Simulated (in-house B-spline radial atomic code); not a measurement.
# Pd¹⁴⁺: excited configurations

Wanted: excitation energies of Pd¹⁴⁺ as differences of total energies (ΔSCF).

Program: in-house B-spline radial atomic code version 1. Level of theory: Dirac-Hartree-Fock, average of configuration, Fermi nucleus, basis-set limit. These are calculated values, not measurements, unless marked.

## (1) Starting point

```
element       : palladium (Z = 46)
charge        : +14
electrons     : 32
configuration : [Ar] 3d10 4s2 4p2
Hamiltonian   : Dirac-Coulomb
nucleus       : Fermi, rms radius 4.532 fm
```

The outer shells:

[Ar] 3d10 4s2 4p2
```
[Ar] core
3d [↑↓][↑↓][↑↓][↑↓][↑↓]
4s [↑↓]
4p [↑ ][↑ ][  ]
```

The boxes draw the filling by Hund's rule, which heavy ions in jj coupling don't follow; these runs average over all states of the configuration.

Settings, as recorded:

```ini
Z = 46
electrons = 32.0
configuration = [Ar] 3d10 4s2 4p2
hamiltonian = dirac
method = hf
spin_polarised = False
nucleus = fermi
rms_radius = 4.5318
mass_number = 106
atomic_mass = 105.903480287
speed_of_light = 137.035999084
```

The reference is known from an earlier run: -4975.646691 hartree in all. Up to eight levels, counted from the top:

| orbital | occupation | energy (eV) | <r> (bohr) |
| --- | --- | --- | --- |
| 3s1/2 | 2 | -1015.72 | 0.3741 |
| 3p1/2 | 2 | -905.06 | 0.3670 |
| 3p3/2 | 4 | -875.72 | 0.3770 |
| 3d3/2 | 4 | -683.69 | 0.3494 |
| 3d5/2 | 6 | -677.88 | 0.3527 |
| 4s1/2 | 2 | -378.18 | 0.8484 |
| 4p1/2 | 0.666667 | -342.99 | 0.8745 |
| 4p3/2 | 1.33333 | -336.53 | 0.8910 |

## (2) Configuration [Ar] 3d10 4s2 4p1 4d1

Changes to the settings of step 1:

```diff
@@ -2,3 +2,3 @@
 electrons = 32.0
-configuration = [Ar] 3d10 4s2 4p2
+configuration = [Ar] 3d10 4s2 4p1 4d1
 hamiltonian = dirac
```

Main fields of the result record, rounded:

```text
{
  "status": "converged",
  "scf [iteration, energy, orbital gradient]": [
    [1, -4929.53484241, 2.51],
    [2, -4967.31956212, 0.987],
    [3, -4972.59115191, 0.327],
    [4, -4973.21332828, 0.107],
    [5, -4973.27830854, 0.039],
    [6, -4973.28809534, 0.000857],
    [7, -4973.28810023, 6.35e-05],
    [8, -4973.28810025, 2.77e-06],
    [9, -4973.28810025, 6.21e-08]
  ],
  "energy [hartree]": {"total": -4973.28810025, "kinetic": 5198.15547656, "nuclear": -11658.5158964, "coulomb": 1617.2804592, "exact_exchange": -130.208139653},
  "breit [hartree]": {"gaunt": 3.65663, "retardation": -0.3659884, "frequency_dependence": -0.02712946},
  "qed [hartree]": {"self_energy": 2.491325, "uehling": -0.3045016, "wichmann_kroll": 0.005416219},
  "recoil [hartree]": 0.01797313,
  "total_with_corrections [hartree]": -4967.81437559,
  "orbitals [hartree, bohr; first row names the columns]": [
    ["name", "occ", "eps", "<r>"],
    ["1s1/2", 2.0, -912.62431, 0.031842],
    ["2s1/2", 2.0, -146.76472, 0.13761],
    ["2p1/2", 2.0, -136.63905, 0.11714],
    ["2p3/2", 4.0, -130.74168, 0.12206],
    ["3s1/2", 2.0, -37.378701, 0.37408],
    ["3p1/2", 2.0, -33.307376, 0.36705],
    ["3p3/2", 4.0, -32.22911, 0.37704],
    ["3d3/2", 4.0, -25.186246, 0.3493],
    ["3d5/2", 6.0, -24.97284, 0.35256],
    ["4s1/2", 2.0, -13.868003, 0.84791],
    ["4p1/2", 0.33333, -12.65788, 0.8734],
    ["4p3/2", 0.66667, -12.421, 0.88974],
    ["4d3/2", 0.4, -10.1111, 0.94802],
    ["4d5/2", 0.6, -10.069789, 0.95255]
  ],
  "sum_r [bohr^k]": {"-1": 253.448, "1": 11.09521, "2": 6.424506},
  "energy_minus_base [hartree]": 2.35859067,
  "energy_minus_base_with_corrections [hartree]": 2.35312964
}
```

Wall time 0.82 s (1 thread, shared host).

energy_minus_base is the energy less that of the reference run.

## (3) Run with [Ar] 3d9 4s2 4p2 6s1

Changes to the settings of step 2:

```diff
@@ -2,3 +2,3 @@
 electrons = 32.0
-configuration = [Ar] 3d10 4s2 4p1 4d1
+configuration = [Ar] 3d9 4s2 4p2 6s1
 hamiltonian = dirac
```

Main fields:

```text
{
  "status": "converged",
  "scf [iteration, energy, orbital gradient]": [
    [1, -4909.40784086, 2.66],
    [2, -4951.04417617, 0.899],
    [3, -4954.96916525, 0.322],
    [4, -4955.48549148, 0.114],
    [5, -4955.55294569, 0.0325],
    [6, -4955.55973439, 0.000483],
    [7, -4955.55973611, 6.15e-05],
    [8, -4955.55973612, 2.1e-06],
    [9, -4955.55973612, 3.53e-08]
  ],
  "energy [hartree]": {"total": -4955.55973612, "kinetic": 5181.18945373, "nuclear": -11575.7987308, "coulomb": 1565.76380921, "exact_exchange": -126.714268251},
  "breit [hartree]": {"gaunt": 3.654089, "retardation": -0.3659076, "frequency_dependence": -0.02734334},
  "qed [hartree]": {"self_energy": 2.494674, "uehling": -0.304829, "wichmann_kroll": 0.00542206},
  "recoil [hartree]": 0.01800052,
  "total_with_corrections [hartree]": -4950.08563079,
  "orbitals [hartree, bohr; first row names the columns]": [
    ["name", "occ", "eps", "<r>"],
    ["1s1/2", 2.0, -914.50971, 0.031844],
    ["2s1/2", 2.0, -148.73267, 0.13754],
    ["2p1/2", 2.0, -138.60352, 0.11707],
    ["2p3/2", 4.0, -132.70501, 0.12197],
    ["3s1/2", 2.0, -38.842378, 0.37114],
    ["3p1/2", 2.0, -34.764665, 0.36356],
    ["3p3/2", 4.0, -33.664534, 0.37332],
    ["3d3/2", 3.6, -26.765251, 0.34385],
    ["3d5/2", 5.4, -26.546025, 0.34697],
    ["4s1/2", 2.0, -14.673007, 0.82873],
    ["4p1/2", 0.66667, -13.352734, 0.85137],
    ["4p3/2", 1.3333, -13.098731, 0.86716],
    ["6s1/2", 1.0, -4.709859, 2.4091]
  ],
  "sum_r [bohr^k]": {"-1": 251.6498, "1": 12.9253, "2": 12.35789},
  "energy_minus_base [hartree]": 20.0869548,
  "energy_minus_base_with_corrections [hartree]": 20.0818744
}
```

It took 1.1 s on 1 thread, shared host.

## (4) Run with [Ar] 3d10 4s1 4p2 6f1

Changes to the settings of step 3:

```diff
@@ -2,3 +2,3 @@
 electrons = 32.0
-configuration = [Ar] 3d9 4s2 4p2 6s1
+configuration = [Ar] 3d10 4s1 4p2 6f1
 hamiltonian = dirac
```

Main fields:

```text
{
  "status": "converged",
  "scf [iteration, energy, orbital gradient]": [
    [1, -4919.91776308, 2.62],
    [2, -4960.03201704, 0.947],
    [3, -4964.48531564, 0.336],
    [4, -4965.03761789, 0.118],
    [5, -4965.10297747, 0.0344],
    [6, -4965.11086255, 0.000599],
    [7, -4965.11086571, 3.48e-05],
    [8, -4965.11086571, 1.96e-06],
    [9, -4965.11086571, 4.38e-08]
  ],
  "energy [hartree]": {"total": -4965.11086571, "kinetic": 5189.54506184, "nuclear": -11619.3190394, "coulomb": 1593.7055467, "exact_exchange": -129.042434822},
  "breit [hartree]": {"gaunt": 3.656615, "retardation": -0.3664168, "frequency_dependence": -0.02733015},
  "qed [hartree]": {"self_energy": 2.486097, "uehling": -0.3038809, "wichmann_kroll": 0.005405325},
  "recoil [hartree]": 0.01793159,
  "total_with_corrections [hartree]": -4959.64244465,
  "orbitals [hartree, bohr; first row names the columns]": [
    ["name", "occ", "eps", "<r>"],
    ["1s1/2", 2.0, -913.4113, 0.031843],
    ["2s1/2", 2.0, -147.54023, 0.13762],
    ["2p1/2", 2.0, -137.43314, 0.11712],
    ["2p3/2", 4.0, -131.53509, 0.12203],
    ["3s1/2", 2.0, -38.069725, 0.37431],
    ["3p1/2", 2.0, -34.03168, 0.36646],
    ["3p3/2", 4.0, -32.950296, 0.37638],
    ["3d3/2", 4.0, -25.909172, 0.34857],
    ["3d5/2", 6.0, -25.694738, 0.3518],
    ["4s1/2", 1.0, -14.520062, 0.83892],
    ["4p1/2", 0.66667, -13.092829, 0.86498],
    ["4p3/2", 1.3333, -12.848518, 0.8812],
    ["6f5/2", 0.42857, -3.3496045, 2.9445],
    ["6f7/2", 0.57143, -3.3485114, 2.9458]
  ],
  "sum_r [bohr^k]": {"-1": 252.5959, "1": 13.08915, "2": 15.29275},
  "energy_minus_base [hartree]": 10.5358252,
  "energy_minus_base_with_corrections [hartree]": 10.5250606
}
```

Wall time 1.3 s (1 thread, shared host).

## (5) Configuration [Ne] 3s2 3p5 3d10 4s2 4p2 8d1

Changes to the settings of step 4:

```diff
@@ -2,3 +2,3 @@
 electrons = 32.0
-configuration = [Ar] 3d10 4s1 4p2 6f1
+configuration = [Ne] 3s2 3p5 3d10 4s2 4p2 8d1
 hamiltonian = dirac
```

Main fields:

```text
{
  "status": "converged",
  "scf [iteration, energy, orbital gradient]": [
    [1, -4897.83632406, 2.39],
    [2, -4940.47150884, 0.927],
    [3, -4944.70325818, 0.324],
    [4, -4945.25356167, 0.111],
    [5, -4945.32362988, 0.035],
    [6, -4945.33110863, 0.000778],
    [7, -4945.33111367, 7.76e-05],
    [8, -4945.33111369, 3.16e-06],
    [9, -4945.33111369, 5.61e-08]
  ],
  "energy [hartree]": {"total": -4945.33111369, "kinetic": 5169.60594584, "nuclear": -11548.194849, "coulomb": 1559.24588528, "exact_exchange": -125.988095781},
  "breit [hartree]": {"gaunt": 3.626172, "retardation": -0.3615487, "frequency_dependence": -0.02673527},
  "qed [hartree]": {"self_energy": 2.492351, "uehling": -0.3047078, "wichmann_kroll": 0.005419751},
  "recoil [hartree]": 0.01794136,
  "total_with_corrections [hartree]": -4939.88222154,
  "orbitals [hartree, bohr; first row names the columns]": [
    ["name", "occ", "eps", "<r>"],
    ["1s1/2", 2.0, -914.9927, 0.03184],
    ["2s1/2", 2.0, -148.88996, 0.13751],
    ["2p1/2", 2.0, -138.78649, 0.11718],
    ["2p3/2", 4.0, -132.88062, 0.12209],
    ["3s1/2", 2.0, -38.893038, 0.37167],
    ["3p1/2", 1.6667, -35.008449, 0.3634],
    ["3p3/2", 3.3333, -33.914564, 0.3731],
    ["3d3/2", 4.0, -26.871225, 0.34454],
    ["3d5/2", 6.0, -26.653866, 0.34766],
    ["4s1/2", 2.0, -14.886087, 0.82909],
    ["4p1/2", 0.66667, -13.566193, 0.85186],
    ["4p3/2", 1.3333, -13.311657, 0.86763],
    ["8d3/2", 0.4, -2.059353, 5.2784],
    ["8d5/2", 0.6, -2.0557741, 5.2879]
  ],
  "sum_r [bohr^k]": {"-1": 251.0497, "1": 15.78525, "2": 37.15582},
  "energy_minus_base [hartree]": 30.3155772,
  "energy_minus_base_with_corrections [hartree]": 30.2852837
}
```

It took 1.2 s on 1 thread, shared host.

## (6) [Ar] 3d10 4s2 4p1 8g1

Changes to the settings of step 5:

```diff
@@ -2,3 +2,3 @@
 electrons = 32.0
-configuration = [Ne] 3s2 3p5 3d10 4s2 4p2 8d1
+configuration = [Ar] 3d10 4s2 4p1 8g1
 hamiltonian = dirac
```

Main fields:

```text
{
  "status": "converged",
  "scf [iteration, energy, orbital gradient]": [
    [1, -4919.75526697, 2.54],
    [2, -4960.08063985, 0.94],
    [3, -4964.37310435, 0.326],
    [4, -4964.9146278, 0.112],
    [5, -4964.98048445, 0.0344],
    [6, -4964.98810018, 0.000594],
    [7, -4964.98810239, 8.27e-05],
    [8, -4964.98810242, 3.08e-06],
    [9, -4964.98810242, 4.48e-08]
  ],
  "energy [hartree]": {"total": -4964.98810242, "kinetic": 5189.91056522, "nuclear": -11614.0926564, "coulomb": 1589.06708159, "exact_exchange": -129.873092822},
  "breit [hartree]": {"gaunt": 3.654518, "retardation": -0.3655186, "frequency_dependence": -0.02714456},
  "qed [hartree]": {"self_energy": 2.491831, "uehling": -0.3045563, "wichmann_kroll": 0.005417189},
  "recoil [hartree]": 0.01796361,
  "total_with_corrections [hartree]": -4959.51559215,
  "orbitals [hartree, bohr; first row names the columns]": [
    ["name", "occ", "eps", "<r>"],
    ["1s1/2", 2.0, -913.60107, 0.031842],
    ["2s1/2", 2.0, -147.73668, 0.13759],
    ["2p1/2", 2.0, -137.6132, 0.11712],
    ["2p3/2", 4.0, -131.71493, 0.12204],
    ["3s1/2", 2.0, -38.27224, 0.37361],
    ["3p1/2", 2.0, -34.201883, 0.36649],
    ["3p3/2", 4.0, -33.12032, 0.37642],
    ["3d3/2", 4.0, -26.082244, 0.34849],
    ["3d5/2", 6.0, -25.86781, 0.35173],
    ["4s1/2", 2.0, -14.561554, 0.83974],
    ["4p1/2", 0.33333, -13.330709, 0.86328],
    ["4p3/2", 0.66667, -13.08681, 0.87917],
    ["8g7/2", 0.44444, -1.7759766, 5.6568],
    ["8g9/2", 0.55556, -1.7758459, 5.6573]
  ],
  "sum_r [bohr^k]": {"-1": 252.4823, "1": 15.76189, "2": 41.53855},
  "energy_minus_base [hartree]": 10.6585885,
  "energy_minus_base_with_corrections [hartree]": 10.6519131
}
```

Wall time 1.4 s (1 thread, shared host).

## (7) The excitation energies

| net move | configuration | energy above the reference (eV) | with Breit, QED, recoil (eV) | largest <r> (bohr) |
| --- | --- | --- | --- | --- |
| 4p → 4d | [Ar] 3d10 4s2 4p1 4d1 | 64.181 | 64.032 | 0.953 |
| 4s → 6f | [Ar] 3d10 4s1 4p2 6f1 | 286.69 | 286.40 | 2.95 |
| 4p → 8g | [Ar] 3d10 4s2 4p1 8g1 | 290.03 | 289.85 | 5.66 |
| 3d → 6s | [Ar] 3d9 4s2 4p2 6s1 | 546.59 | 546.46 | 2.41 |
| 3p → 8d | [Ne] 3s2 3p5 3d10 4s2 4p2 8d1 | 824.93 | 824.10 | 5.29 |

Quantum defects of the promoted electron, δ = n − ζ/√(−2ε) with ζ = 15 and ε its orbital energy in hartree:

| promotion | δ |
| --- | --- |
| 4s → 6f | 0.204 |
| 4p → 8g | 0.041 |
| 3d → 6s | 1.113 |
| 3p → 8d | 0.605 |

The energies run from 64.181 eV (4p → 4d) to 824.93 eV (3p → 8d). 2 of them lie more than 2 % above the ionisation threshold that Koopmans' theorem gives (336.53 eV), where such states can decay by emitting an electron. Two partly filled shells share a symmetry and can mix in the average, which may lower the energy, for: 3p → 8d. These are averages over configurations, without correlation, not spectroscopic levels.
